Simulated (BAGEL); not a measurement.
**CH5BN2 (SMILES N#C[BH2-][NH3+]) at HF/3-21G (density fitting with qzvpp-jkfit)**

Aim: the vertical ionisation energy of CH5BN2 at HF/3-21G (density fitting with qzvpp-jkfit), from 2 runs. 

The calculation is run with BAGEL 1.2.2.

3 further runs of the same task are left out: 2 that didn't finish, 1 set aside as unsound or not needed.

### 1 The molecule

CH5BN2: 9 atoms, total charge 0, spin state singlet. SMILES: `N#C[BH2-][NH3+]`. The shape is that of a GFN2-xTB optimisation.

Bond lengths: N1–C2 1.150 Å, C2–B3 1.550 Å, B3–N4 1.653 Å, B3–H5 1.190 Å, B3–H6 1.190 Å, N4–H7 1.015 Å, N4–H8 1.015 Å, N4–H9 1.015 Å. Some angles: N1–C2–B3 178.1°, C2–B3–N4 104.3°, C2–B3–H5 111.9°, C2–B3–H6 111.9°, N4–B3–H5 106.9°, N4–B3–H6 106.9°, B3–N4–H7 108.8°, B3–N4–H8 108.7°, B3–N4–H9 109.5°, H5–B3–H6 114.2°.

### 2 A single-point energy at HF/3-21G (density fitting with qzvpp-jkfit)

Contents of hf.json:

```json
{ "bagel" : [

{
  "title" : "molecule",
  "basis" : "3-21g",
  "df_basis" : "qzvpp-jkfit",
  "angstrom" : true,
  "geometry" : [
    { "atom" : "N", "xyz" : [       2.091020,      -1.138890,      -1.100720 ] },
    { "atom" : "C", "xyz" : [       1.358000,      -0.360970,      -0.676530 ] },
    { "atom" : "B", "xyz" : [       0.336910,       0.649520,      -0.093730 ] },
    { "atom" : "N", "xyz" : [      -0.927070,      -0.289700,       0.408360 ] },
    { "atom" : "H", "xyz" : [      -0.087930,       1.383130,      -0.929170 ] },
    { "atom" : "H", "xyz" : [       0.760870,       1.203100,       0.870780 ] },
    { "atom" : "H", "xyz" : [      -0.589240,      -0.946050,       1.105580 ] },
    { "atom" : "H", "xyz" : [      -1.291650,      -0.800160,      -0.390120 ] },
    { "atom" : "H", "xyz" : [      -1.650910,       0.300020,       0.805560 ] }
  ]
},

{
  "title" : "hf",
  "charge" : 0
},

{
  "title" : "print",
  "file" : "orbitals.molden",
  "orbitals" : true
}

]}
```

Run with:

```sh
$ BAGEL_NUM_THREADS=1 BAGEL hf.json > hf.out
```

Output:

```text
* using 1 threads per process

  ===============================================================
  ===============================================================

  *** Geometry ***

  { "atom" : "N", "xyz" : [      3.951455,     -2.152190,     -2.080059 ] },
  { "atom" : "C", "xyz" : [      2.566248,     -0.682134,     -1.278456 ] },
  { "atom" : "B", "xyz" : [      0.636668,      1.227415,     -0.177124 ] },
  { "atom" : "N", "xyz" : [     -1.751908,     -0.547454,      0.771689 ] },
  { "atom" : "H", "xyz" : [     -0.166164,      2.613737,     -1.755877 ] },
  { "atom" : "H", "xyz" : [      1.437836,      2.273530,      1.645536 ] },
  { "atom" : "H", "xyz" : [     -1.113502,     -1.787775,      2.089243 ] },
  { "atom" : "H", "xyz" : [     -2.440865,     -1.512083,     -0.737220 ] },
  { "atom" : "H", "xyz" : [     -3.119768,      0.566956,      1.522288 ] },

  Number of auxiliary basis functions:      394

  Since a DF basis is specified, we compute 2- and 3-index integrals:
    o Being stored without compression. Storage requirement is 0.007 GB

  Number of basis functions:       46
  Number of electrons      :       30

    * METHOD: MOLECULE                             0.14

  *** RHF ***

  === Nuclear Repulsion ===
    99.7180088559

      * DIIS with orbital gradients will be used.

  === RHF iteration (3-21g) ===
      0       -173.28217267          0.02692218           0.02
      1       -173.36289480          0.02014120           0.02
      2       -173.41656947          0.00340464           0.02
      3       -173.41903905          0.00103403           0.02
      4       -173.41923670          0.00022222           0.02
      5       -173.41925141          0.00007278           0.02
      6       -173.41925359          0.00002897           0.02
      7       -173.41925407          0.00001410           0.02
      8       -173.41925421          0.00000818           0.02
      9       -173.41925423          0.00000457           0.02
     10       -173.41925424          0.00000115           0.02
     11       -173.41925424          0.00000035           0.02
     12       -173.41925424          0.00000007           0.02
     13       -173.41925424          0.00000002           0.02
     14       -173.41925424          0.00000001           0.02
    * SCF iteration converged.

    * Permanent dipole moment:
           (    2.698379,     0.289054,    -1.244073) a.u.

    * METHOD: HF                                   0.43

    * METHOD: PRINT                                0.01

  ===============================================================
```

Run time: 0.8 s. Hardware: 1 thread of Intel Xeon Platinum 8259CL at 2.50GHz (Skylake/Cascade Lake), shared host; peak memory 0.081 GiB.

### 3 The doublet cation, same level

Contents of input.json:

```json
{ "bagel" : [

{
  "title" : "molecule",
  "basis" : "3-21g",
  "df_basis" : "qzvpp-jkfit",
  "angstrom" : "true",
  "geometry" : [
    { "atom" : "N", "xyz" : [       2.091020,      -1.138890,      -1.100720 ] },
    { "atom" : "C", "xyz" : [       1.358000,      -0.360970,      -0.676530 ] },
    { "atom" : "B", "xyz" : [       0.336910,       0.649520,      -0.093730 ] },
    { "atom" : "N", "xyz" : [      -0.927070,      -0.289700,       0.408360 ] },
    { "atom" : "H", "xyz" : [      -0.087930,       1.383130,      -0.929170 ] },
    { "atom" : "H", "xyz" : [       0.760870,       1.203100,       0.870780 ] },
    { "atom" : "H", "xyz" : [      -0.589240,      -0.946050,       1.105580 ] },
    { "atom" : "H", "xyz" : [      -1.291650,      -0.800160,      -0.390120 ] },
    { "atom" : "H", "xyz" : [      -1.650910,       0.300020,       0.805560 ] }
  ]
},

{ "title" : "uhf", "charge" : 1, "nopen" : 1 },

{ "title" : "print", "file" : "orbitals.molden", "orbitals" : "true" }

]}
```

Run with:

```sh
$ BAGEL_NUM_THREADS=1 BAGEL input.json > input.out
```

Output:

```text
* using 1 threads per process

  ===============================================================
  ===============================================================

  *** Geometry ***

  { "atom" : "N", "xyz" : [      3.951455,     -2.152190,     -2.080059 ] },
  { "atom" : "C", "xyz" : [      2.566248,     -0.682134,     -1.278456 ] },
  { "atom" : "B", "xyz" : [      0.636668,      1.227415,     -0.177124 ] },
  { "atom" : "N", "xyz" : [     -1.751908,     -0.547454,      0.771689 ] },
  { "atom" : "H", "xyz" : [     -0.166164,      2.613737,     -1.755877 ] },
  { "atom" : "H", "xyz" : [      1.437836,      2.273530,      1.645536 ] },
  { "atom" : "H", "xyz" : [     -1.113502,     -1.787775,      2.089243 ] },
  { "atom" : "H", "xyz" : [     -2.440865,     -1.512083,     -0.737220 ] },
  { "atom" : "H", "xyz" : [     -3.119768,      0.566956,      1.522288 ] },

  Number of auxiliary basis functions:      394

  Since a DF basis is specified, we compute 2- and 3-index integrals:
    o Being stored without compression. Storage requirement is 0.007 GB

  Number of basis functions:       46
  Number of electrons      :       30

    * METHOD: MOLECULE                             0.14

  *** Open-shell HF ***

  === Nuclear Repulsion ===
    99.7180088559

      * DIIS with orbital gradients will be used.

  === UHF iteration (3-21g) ===
      0       -172.87214710          0.05441571           0.04
      1       -172.95759256          0.04515247           0.04
      2       -172.97221981          0.04333534           0.04
      3       -173.04026396          0.00278518           0.04
      4       -173.04315880          0.00214074           0.04
      5       -173.04466951          0.00183488           0.04
      6       -173.04700919          0.00161434           0.04
      7       -173.04971657          0.00123058           0.04
      8       -173.05160107          0.00072905           0.04
      9       -173.05221660          0.00060821           0.04
     10       -173.05247218          0.00104094           0.04
     11       -173.05264847          0.00034754           0.04
     12       -173.05272162          0.00032312           0.04
     13       -173.05274877          0.00005372           0.04
     14       -173.05275416          0.00003306           0.04
     15       -173.05275581          0.00000891           0.04
     16       -173.05275790          0.00000582           0.04
     17       -173.05275886          0.00000505           0.04
     18       -173.05276015          0.00000472           0.04
     19       -173.05276375          0.00000287           0.04
     20       -173.05276435          0.00000133           0.04
     21       -173.05276437          0.00000053           0.04
     22       -173.05276437          0.00000030           0.04
     23       -173.05276437          0.00000021           0.04
     24       -173.05276437          0.00000015           0.04
     25       -173.05276437          0.00000012           0.04
     26       -173.05276437          0.00000012           0.04
     27       -173.05276437          0.00000013           0.04
     28       -173.05276437          0.00000013           0.04
     29       -173.05276437          0.00000012           0.04
     30       -173.05276437          0.00000012           0.04
     31       -173.05276437          0.00000006           0.04
     32       -173.05276437          0.00000003           0.04
     33       -173.05276437          0.00000002           0.04
     34       -173.05276437          0.00000002           0.04
     35       -173.05276437          0.00000002           0.04
     36       -173.05276437          0.00000002           0.04
     37       -173.05276437          0.00000002           0.04
     38       -173.05276437          0.00000001           0.04
     39       -173.05276437          0.00000001           0.04
     40       -173.05276437          0.00000001           0.04
    * SCF iteration converged.

    * S^2 (UHF) is 0.7830

    * Permanent dipole moment:
           (    1.419881,     0.223308,    -0.647544) a.u.

    * METHOD: UHF                                  1.74

    * METHOD: PRINT                                0.01

  ===============================================================
```

Run time: 2.1 s. Hardware: 1 thread of Intel Xeon Platinum 8259CL at 2.50GHz (Skylake/Cascade Lake), shared host; peak memory 0.081 GiB.

### 4 What came out

Level: HF/3-21G (density fitting with qzvpp-jkfit).

| quantity | value |
| --- | --- |
| singlet CH5BN2: total energy | -173.41925 Eh |
| singlet CH5BN2: dipole moment | 7.59 D |
| singlet CH5BN2: HOMO energy | -11.01 eV |
| singlet CH5BN2: LUMO energy | 4.69 eV |
| singlet CH5BN2: HOMO–LUMO gap | 15.70 eV |
| doublet cation: total energy | -173.05276 Eh |
| doublet cation: ⟨S²⟩ | 0.783 |
| vertical ionisation energy (to the doublet cation) | 9.973 eV |

Removing an electron at fixed nuclei costs 9.97 eV (230 kcal/mol). The negative HOMO energy of the first species, 11.01 eV, lies 1.03 eV above that difference.
